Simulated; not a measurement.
# Gd: which structure wins at one pressure, part 4 of 4

Which of fcc, bcc, hcp, dhcp has the lowest enthalpy for Gd at one common pressure? The runs shown use PAW.

DFT PBEsol; a cell built from a prototype (fcc type), not taken from measurement. Earlier steps stand in the parts before.

## 11. More of the same log: dhcp relaxed under pressure, PAW files

Output, continued:

```text
SCF iter   2: F=—  HF=-36896.488353 eV  |F-HF|=—  |Δ(HF+E_count)|=   1.27e-6  Δρ=7.02e-5 (↑7.02e-5 ↓4.47e-5)  dr2=3.26e-7  dr2_m=1.44e-6  M=25.886 μB ∫|m|=25.910 μB  β_m=0.43  ethr=1.32e-8  ⟨swp⟩=2.5  Hψ=14382  notcnv=0
SCF iter   3: F=—  HF=-36896.488353 eV  |F-HF|=—  |Δ(HF+E_count)|=   1.15e-7  Δρ=4.19e-5 (↑2.55e-5 ↓4.19e-5)  dr2=2.81e-7  dr2_m=4.85e-7  M=25.885 μB ∫|m|=25.910 μB  β_m=0.52  ethr=4.53e-10  ⟨swp⟩=3.0  Hψ=16159  notcnv=0
SCF iter   4: F=—  HF=-36896.488354 eV  |F-HF|=—  |Δ(HF+E_count)|=   1.26e-6  Δρ=1.49e-5 (↑1.01e-5 ↓1.49e-5)  dr2=5.23e-8  dr2_m=4.46e-8  M=25.885 μB ∫|m|=25.909 μB  β_m=0.76  ethr=3.91e-10  ⟨swp⟩=2.0  Hψ=13777  notcnv=0
SCF iter   5: F=—  HF=-36896.488355 eV  |F-HF|=—  |Δ(HF+E_count)|=   1.35e-6  Δρ=1.06e-5 (↑5.11e-6 ↓1.06e-5)  dr2=1.84e-8  dr2_m=2.40e-8  M=25.884 μB ∫|m|=25.909 μB  β_m=0.88  ethr=7.26e-11  ⟨swp⟩=3.0  Hψ=16500  notcnv=0
SCF iter   6: F=—  HF=-36896.488356 eV  |F-HF|=—  |Δ(HF+E_count)|=   4.33e-7  Δρ=6.77e-6 (↑6.77e-6 ↓3.50e-6)  dr2=3.42e-8  dr2_m=6.33e-9  M=25.884 μB ∫|m|=25.908 μB  β_m=0.69  ethr=2.56e-11  ⟨swp⟩=3.2  Hψ=17463  notcnv=0
SCF iter   7: F=-36896.488356 eV  HF=-36896.488356 eV  |F-HF|=3.19e-8  |Δ(HF+E_count)|=   2.63e-8  Δρ=9.31e-6 (↑1.96e-6 ↓9.31e-6)  dr2=2.90e-8  dr2_m=1.10e-8  M=25.883 μB ∫|m|=25.908 μB  ethr=2.56e-11  ⟨swp⟩=3.2  Hψ=33185  notcnv=0
SCF 4 converged in 7 iterations: F = -36896.488356 eV  dr2 = 2.90e-8
relax step   4: F+E_penalty+E_count = -36896.48835576 eV  Δ(F+E_penalty+E_count) = +1.791e-2 eV  max|allowed force component| = 9.252e-17 eV/Å  Δτ_max = 0.0000 Å  P = +140.001 GPa  Ω = 50.463 Å³  energy of the carried Pulay correction = -2.452e-4 eV  (7 SCF iters, dr2 threshold 1.68e-7 eV, accepted)
Initial wavefunctions: pseudopotential atomic-orbital guess (no wavefunctions were taken with the density)
iter 1 solved again at ethr=1.41e-8 eV; its pass at ethr=3.10e-3 eV (dr2=1.01e-5 eV) is discarded
SCF iter   1: F=—  HF=-36896.488609 eV  |F-HF|=—  |Δ(HF+E_count)|=         —  Δρ=1.10e-5 (↑5.14e-6 ↓1.10e-5)  dr2=1.02e-8  dr2_m=2.04e-8  M=25.883 μB ∫|m|=25.908 μB  β_m=0.65  ethr=1.41e-8  ⟨swp⟩=5.5  Hψ=71775  notcnv=0
preconditioner: auto → Kerker (q_TF=auto, 2.895 Å⁻¹)  [metal: Δε(μ)=0.006 eV  Ē_g=14.817 eV  σ=0.080 eV  W_gap=0.02  n_scr=24 (ndim 8)  ℏωp=43.0 eV  f_vac=0.000  D(μ)=3.46/eV (n_scr^D=38)]
spin=Collinear: Kerker preconditioning applied to the charge; magnetization (m = ρ↑ − ρ↓) channel mixes plain (no charge-response kernel on spin).
SCF iter   2: F=—  HF=-36896.488607 eV  |F-HF|=—  |Δ(HF+E_count)|=   2.14e-6  Δρ=5.21e-6 (↑2.21e-6 ↓5.21e-6)  dr2=6.61e-9  dr2_m=3.62e-9  M=25.883 μB ∫|m|=25.908 μB  β_m=0.65  ethr=1.41e-11  ⟨swp⟩=3.5  Hψ=19799  notcnv=0
SCF iter   3: F=—  HF=-36896.488607 eV  |F-HF|=—  |Δ(HF+E_count)|=   1.04e-8  Δρ=1.39e-6 (↑1.39e-6 ↓1.11e-6)  dr2=1.06e-10  dr2_m=6.68e-10  M=25.883 μB ∫|m|=25.908 μB  β_m=0.56  ethr=9.17e-12  ⟨swp⟩=2.0  Hψ=13633  notcnv=0
SCF iter   4: F=—  HF=-36896.488607 eV  |F-HF|=—  |Δ(HF+E_count)|=   1.16e-9  Δρ=1.08e-6 (↑2.77e-7 ↓1.08e-6)  dr2=3.89e-10  dr2_m=1.41e-10  M=25.883 μB ∫|m|=25.908 μB  β_m=0.78  ethr=1.00e-12  ⟨swp⟩=2.3  Hψ=14875  notcnv=0
SCF iter   5: F=—  HF=-36896.488607 eV  |F-HF|=—  |Δ(HF+E_count)|=  8.22e-10  Δρ=3.13e-7 (↑1.18e-7 ↓3.13e-7)  dr2=2.62e-11  dr2_m=1.88e-11  M=25.883 μB ∫|m|=25.908 μB  β_m=0.89  ethr=1.00e-12  ⟨swp⟩=2.0  Hψ=13787  notcnv=0
SCF iter   6: F=-36896.488607 eV  HF=-36896.488607 eV  |F-HF|=2.91e-11  |Δ(HF+E_count)|=  9.46e-11  Δρ=1.48e-7 (↑1.02e-7 ↓1.48e-7)  dr2=2.19e-11  dr2_m=6.50e-13  M=25.883 μB ∫|m|=25.908 μB  ethr=1.00e-12  ⟨swp⟩=5.2  Hψ=38568  notcnv=0
SCF 5 converged in 6 iterations: F = -36896.488607 eV  dr2 = 2.19e-11
relax step   5: F+E_penalty+E_count = -36896.48860695 eV  Δ(F+E_penalty+E_count) = -2.512e-4 eV  max|allowed force component| = 1.342e-16 eV/Å  Δτ_max = 0.0000 Å  P = +140.003 GPa  Ω = 50.463 Å³  stress off target by 1.64e-2 GPa  SCF on the basis re-selected at this cell (its energy is not comparable with the rows above)  (6 SCF iters)
basis re-selected at this cell: Δ(F+E_penalty+E_count) = -2.512e-4 eV, ΔP = +0.002 GPa vs the last step (what re-selecting the basis moved, of the pressure what is left beyond the Pulay correction that the steps carried, after the strain that the cell walked since its last selection, with what the two solves' SCF thresholds leave and, on support functions, any second-order correction that the steps lacked; it is no measure of the basis error at this ecutwfc). This SCF's stress stands 1.64e-2 GPa from its target on what of the cell is left free (relax.cell.stress_tol is 7.00e-2 GPa) and its largest allowed force component is 1.34e-16 eV/Å (relax.f_tol is 5.00e-3 eV/Å): within both
SCF converged after 6 iterations
Magnetization: 25.8834 μB (48.9417 up, 23.0583 down)
Absolute magnetization: 25.9083 μB (∫|ρ↑−ρ↓|, with the PAW one-centre terms)
Spin contamination: 0.3510 ħ² per cell (⟨S²⟩ above its minimum at these occupations)
Per-site moments (μB) at R_I (Å): [(6.403846404032054, 1.0749311001380093), (6.403846404032059, 1.0749311001380093), (6.377217303829292, 1.0749311001380093), (6.377217303829291, 1.0749311001380093)]
Free energy (F): -36896.488607 eV
Harris-Foulkes:  -36896.488607 eV  (|F-HF|=2.91e-11)
Internal energy: -36896.415948 eV  (E = F + TS)
E sigma→0 (E₀):  -36896.452277 eV
Entropy (-TS):   -0.072659 eV (-18.165 meV/atom)
Fermi energy:    33.631467 eV
--- Per-component energies (eV) ---
  E_band       = 1450.151197
  E_kinetic    = 1735.360432
  E_local      = -3798.913333  (includes V_loc(G=0)·N_el)
  E_nonlocal   = 1199.540471
  E_hartree    = 1914.637329
  E_xc         = -966.963581
  E_vxc        = -1064.878745  (∫ρ·V_xc dr)
  E_paw        = -25406.041405  (= ΣΔE_a)
  E_vpaw       = -450.232673  (= ΣTr[D̂ρ^β])
  E_aug_tail   = 0.000000  (compensation charges beyond the density's cutoff)
  E_ewald      = -11576.680543
  E_core_change = 2.644683  (= ΣΔE_core)
  E_smearing   = -0.072659  (= −TS)
  E_closure    = 0.000000  (closes the sum)
  Σ components = -36896.488607   (vs F -36896.488607, Δ=0.00e0)
--- Forces (eV/Å), atoms counted from 1 ---
  atom   1  Gd     0.00000000     0.00000000     0.00000000
  atom   2  Gd     0.00000000     0.00000000     0.00000000
  atom   3  Gd     0.00000000     0.00000000    -0.00000000
  atom   4  Gd    -0.00000000    -0.00000000     0.00000000
  max |Σ_I F_I| component: 1.85e-17 eV/Å
--- Stress (GPa, compression-positive) ---
      139.996807      -0.000000       0.000000
       -0.000000     139.996807       0.000000
        0.000000       0.000000     140.016395
  P = ⅓ Tr σ = 140.0033 GPa (1400.033 kbar)
--- Band table (eV; the first three rows and the last of 144) ---
  k-point 0 ↑: bands = ["-12.7415", "-11.8169", "-11.7982", "-10.6577", "6.6599", "10.3789", "10.3864", "14.1395", "14.1395", "14.6509", "14.6509", "14.6633", "14.6633", "15.1319", "15.2215", "15.2215", "29.0490", "29.0828", "29.2127", "29.2959", "29.6448", "29.8289", "30.1218", "30.1218", "30.1404", "30.1404", "30.1462", "30.2174", "30.2948", "30.2948", "30.3190", "30.3190", "30.5904", "30.5904", "30.6752", "30.6752", "30.7513", "31.0351", "31.0351", "31.1396", "31.1396", "31.1609", "31.1660", "31.2234", "31.2284", "31.4168", "32.1041", "32.2372", "34.6206", "34.6206", "34.9302", "34.9302", "35.0371", "36.1773", "36.1773", "36.6629", "36.6629", "38.4507", "38.4932", "40.1573"]
  k-point 1 ↑: bands = ["-12.6759", "-12.1850", "-11.3993", "-10.7558", "6.9304", "8.9005", "11.9958", "14.1774", "14.1774", "14.4540", "14.4540", "14.6882", "14.8671", "14.8671", "15.1766", "15.1766", "29.0564", "29.0837", "29.2137", "29.2761", "29.6777", "29.8108", "30.1313", "30.1313", "30.1392", "30.1458", "30.1458", "30.1723", "30.2728", "30.2728", "30.2839", "30.2839", "30.6620", "30.6620", "30.7351", "30.7351", "30.8936", "30.9835", "30.9835", "31.0746", "31.0746", "31.1616", "31.1652", "31.2242", "31.2277", "31.6650", "31.8150", "32.5977", "34.7760", "34.7760", "34.9996", "35.0820", "35.0820", "35.9670", "35.9670", "36.4040", "36.4040", "36.5198", "40.5005", "40.5363"]
  k-point 2 ↑: bands = ["-12.4847", "-12.4847", "-11.0243", "-11.0243", "7.7075", "7.7075", "13.5291", "13.5291", "14.2868", "14.2868", "14.2868", "14.2868", "15.0507", "15.0507", "15.0507", "15.0507", "29.0733", "29.0733", "29.2373", "29.2373", "29.7506", "29.7506", "30.1350", "30.1350", "30.1483", "30.1483", "30.1483", "30.1483", "30.2518", "30.2518", "30.2518", "30.2518", "30.7847", "30.7847", "30.7847", "30.7847", "30.9462", "30.9462", "30.9462", "30.9462", "31.1633", "31.1633", "31.2246", "31.2246", "31.2260", "31.2260", "32.5304", "32.5304", "35.1180", "35.1180", "35.1180", "35.1180", "35.2441", "35.2441", "35.9228", "35.9228", "35.9228", "35.9228", "41.3226", "41.3226"]
  k-point 71 ↓: bands = ["-7.2716", "-7.2716", "-7.1109", "-7.1109", "9.7494", "9.7494", "10.3054", "10.3054", "11.2805", "11.2805", "11.9690", "11.9690", "14.5737", "14.5737", "15.1256", "15.1256", "29.2628", "29.2628", "32.7243", "32.7243", "33.2888", "33.2888", "34.0556", "34.0556", "34.3516", "34.3516", "34.5005", "34.5005", "34.7348", "34.7348", "35.0113", "35.0113", "35.1100", "35.1100", "35.2908", "35.2908", "35.4122", "35.4122", "35.5820", "35.5820", "35.7570", "35.7570", "35.7841", "35.7841", "35.8416", "35.8416", "36.2820", "36.2820", "36.7837", "36.7837", "37.1693", "37.1693", "39.3580", "39.3580", "39.8082", "39.8082", "41.2680", "41.2680", "42.4820", "42.4820"]
--- Relaxed structure (4 steps of the walk, 4 accepted, 1 SCFs on fresh bases) ---
  F+E_penalty+E_count = -36896.48860695 eV   max|allowed force component| = 1.342e-16 eV/Å   (the final SCF, on the basis selected at the relaxed cell)
  cell:  # Å, volume = 50.4628 Å³
    - [2.605893576092144, 2.8787382961771767e-11, 4.0576025309555256e-30]
    - [-1.3029467880710024, 2.2567700364400802, 3.177369249447315e-19]
    - [1.477739654807674e-32, 1.1923957444863856e-18, 8.580794834762948]
  atoms:
    - { symbol: Gd, position: [1.48374268586059e-33, 1.8372488086948752e-34, -2.327711391992414e-35] }
    - { symbol: Gd, position: [1.4444474582904269e-33, 1.4444474582904269e-34, 0.5] }
    - { symbol: Gd, position: [0.3333333333333333, 0.6666666666666666, 0.25] }
    - { symbol: Gd, position: [0.6666666666666667, 0.33333333333333326, 0.75] }
```

Wall time 90 s (2 threads of Arm Neoverse V2, shared host); peak memory 0.59 GiB.

Relaxation path:

```csv
step,energy from step 1 (eV/cell),largest force component (eV/Å),pressure (GPa),volume (Å³)
1,0.0000,0.0000,142.64,50.22
2,-0.5256,0.0000,136.63,50.82
3,-0.2378,0.0000,139.80,50.48
4,-0.2199,0.0000,140.00,50.46
5,-0.2202,0.0000,140.00,50.46
```

Step 1 is the start. Step 5 repeats the geometry before on a plane-wave basis chosen anew for that cell, so the energy can jump there without any move; the table keeps such jumps.

| input's cell | before | after | change |
| --- | --- | --- | --- |
| a (Å) | 2.613 | 2.606 | -0.3 % |
| b (Å) | 2.613 | 2.606 | -0.3 % |
| c (Å) | 8.493 | 8.581 | +1.0 % |
| volume (Å³/atom) | 12.56 | 12.62 | +0.5 % |

Read from it: pressure 140.00 GPa; no gap; spin moments Gd1 6.40, Gd3 6.38 μB.

## 12. The series in one table

Enthalpy per atom, H = F + pV at p = 140 GPa, from each method's lowest phase:

```
method  start  space group, start → end  volume (Å³/atom)  pressure (GPa)  enthalpy (meV/atom)  largest moment (μB)
   PAW    fcc             Fm-3m → Fm-3m            12.621           140.0                  0.0                 6.39
   PAW    bcc             Im-3m → Im-3m            12.612           140.0                243.8                 6.38
   PAW    hcp       P6_3/mmc → P6_3/mmc            12.549           140.0                 58.6                 6.34
   PAW   dhcp       P6_3/mmc → P6_3/mmc            12.616           140.0                 38.5                 6.40
```

## 13. What came out

What follows sums up all 4 parts.

| quantity | value |
| --- | --- |
| pressure | 140 GPa |
| lowest (PAW) | fcc, 38.5 meV/atom under dhcp |

By PAW the order is fcc < dhcp < hcp < bcc. Only these structures were tried, with electrons smeared by 0.08 eV and without vibrations, so the true ground state may be another. The k meshes differ between phases and weren't tested, which can move differences by some meV. The magnetic state is the one reached from the start moments in this cell; it needn't be the ground state. Spin-orbit coupling is left out, though the cell holds Gd; in elements this heavy it can shift bands and gaps by tenths of an eV.
